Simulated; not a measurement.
Predict the output of the script below (the Python package of the program (0.2.0)).

The script, `ch6alfosi_bde.py`:
```python
# -*- coding: utf-8 -*-
"""X-H bond energies of CH6AlFOSi without relaxation."""

import dft

BASIS_SET = "def2-TZVP"
LEVEL = "MP2"


def energy(molecule, charge=0, unpaired=0):
    calc = molecule.calculation().basis(gaussian=BASIS_SET).correlation(LEVEL)
    if charge:
        calc = calc.charge(charge)
    if unpaired:
        calc = calc.spin("collinear", total=unpaired)
    return calc.run(threads=1).report["free_energy_ev"]

def without(molecule, index):
    rest = dft.Crystal.molecule()
    for i, site in enumerate(molecule.cartesian_sites):
        if i != index:
            rest = rest.atom(site.symbol, site.position_ang)
    return rest

ch6alfosi = (
    dft.Crystal.molecule()
    .atom("O", (-0.922, -1.7346, -0.2585))
    .atom("C", (-0.3348, -1.0939, 0.8213))
    .atom("Si", (-0.1319, 0.7428, 0.4994))
    .atom("F", (-1.5297, 1.4836, 0.2994))
    .atom("Al", (1.2129, 1.0561, -1.4419))
    .atom("H", (-1.9311, -1.4318, -0.2048))
    .atom("H", (0.6941, -1.5537, 0.9594))
    .atom("H", (-0.8796, -1.2264, 1.7482))
    .atom("H", (0.5864, 1.364, 1.7088))
    .atom("H", (2.6051, 1.8411, -1.3031))
    .atom("H", (0.696, 0.4958, -2.8076))
)

whole = energy(ch6alfosi, 0)
hydrogen = energy(dft.Crystal.molecule().atom("H", (0, 0, 0)), 0, 1)
print(f"E(molecule) = {whole:.5f} eV, E(H) = {hydrogen:.5f} eV")
for index in [5, 7, 8]:
    radical = energy(without(ch6alfosi, index), 0, 1)
    print(f"H{index}: homolysis {(radical + hydrogen - whole):.3f} eV")
    anion = energy(without(ch6alfosi, index), -1)
    print(f"H{index}: loss of a proton {(anion - whole):.3f} eV")
```

```console
$ python ch6alfosi_bde.py
E(molecule) = -20339.96038 eV, E(H) = -13.60052 eV
H5: homolysis 4.440 eV
H5: loss of a proton 16.091 eV
H7: homolysis 4.245 eV
H7: loss of a proton 16.838 eV
H8: homolysis 3.834 eV
H8: loss of a proton 17.042 eV
```

Total energies depend on the basis set; only differences at equal settings carry meaning. The geometry is a force-field or estimated start, not a minimum of this method, and the basis set is short of its limit. All parts are taken at fixed geometry, without zero-point energy. Anions want diffuse functions, which this basis lacks. Hardware and time: 110 s on 1 thread of Arm Neoverse V1 (shared host), peak memory 0.54 GiB.
